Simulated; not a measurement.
# ZnSeS: the cost of one run

Computed with an electronic-structure code (DFT PBE, scalar-relativistic, plane waves, PAW, unless a step's input says otherwise).

**1. Starting point**

Symmetry: P4/nmm, No. 129, tetragonal system. Conventional cell: a = 4.070 Å, b = 4.070 Å, c = 6.849 Å, α = 90.00°, β = 90.00°, γ = 90.00°. Around Zn (site symmetry 4mm) lie 4 S at 2.36 Å and 5 Se at 3.12 to 3.17 Å. Se (site symmetry 4mm) is surrounded by 5 Zn at 3.12 to 3.17 Å. S (site symmetry -4m2) has 4 Zn at 2.36 Å in its first shell of neighbours.

Structure file:

```
CELL_PARAMETERS angstrom
4.07007 0.00000 0.00000
0.00000 4.07007 0.00000
0.00000 0.00000 6.84871
ATOMIC_POSITIONS crystal
Zn 0.00000 0.50000 0.82539
Zn 0.50000 0.00000 0.17461
Se 0.50000 0.00000 0.63089
Se 0.00000 0.50000 0.36911
S 0.00000 0.00000 0.00000
S 0.50000 0.50000 0.00000
```

A structure generator made this guess: species swapped into a database cell of LaClO (P4/nmm, No. 129), with Zn on the La sites, Se on the Cl sites and S on the O sites. The dimensions are guesses.

**2. Probe: one point on a coarse mesh**

input.yaml reads:

```yaml
crystal:
  lattice:
    - [4.07006858, 0.0, 0.0]
    - [0.0, 4.07006858, 0.0]
    - [0.0, 0.0, 6.84871185]
  atoms:
    - { symbol: Zn, position: [0.0, 0.5, 0.82539499] }
    - { symbol: Zn, position: [0.5, 0.0, 0.17460501] }
    - { symbol: Se, position: [0.5, 0.0, 0.63088518] }
    - { symbol: Se, position: [0.0, 0.5, 0.36911482] }
    - { symbol: S, position: [0.0, 0.0, 0.0] }
    - { symbol: S, position: [0.5, 0.5, 0.0] }
basis:
  ecutwfc: 420
kpoints:
  mp_grid: { grid: [4, 4, 4] }
hamiltonian:
  xc: pbe
scf:
  occupations: { method: gaussian, width: 0.1 }
  lower_state_search: "off"
output:
  forces: true
  stress: true
  eigenvalues: true
```

On the command line:

```sh
> dft run input.yaml --threads 1 --pin off --max-ram 2560MiB --backend cpu --events-out ev --progress --plain --runs-dir out
```

Q: Estimate wall time and peak memory on 1 thread of Intel Xeon Gold 6455B (Sapphire Rapids), shared host.

About 3.1 s, with a peak of 0.44 GiB.
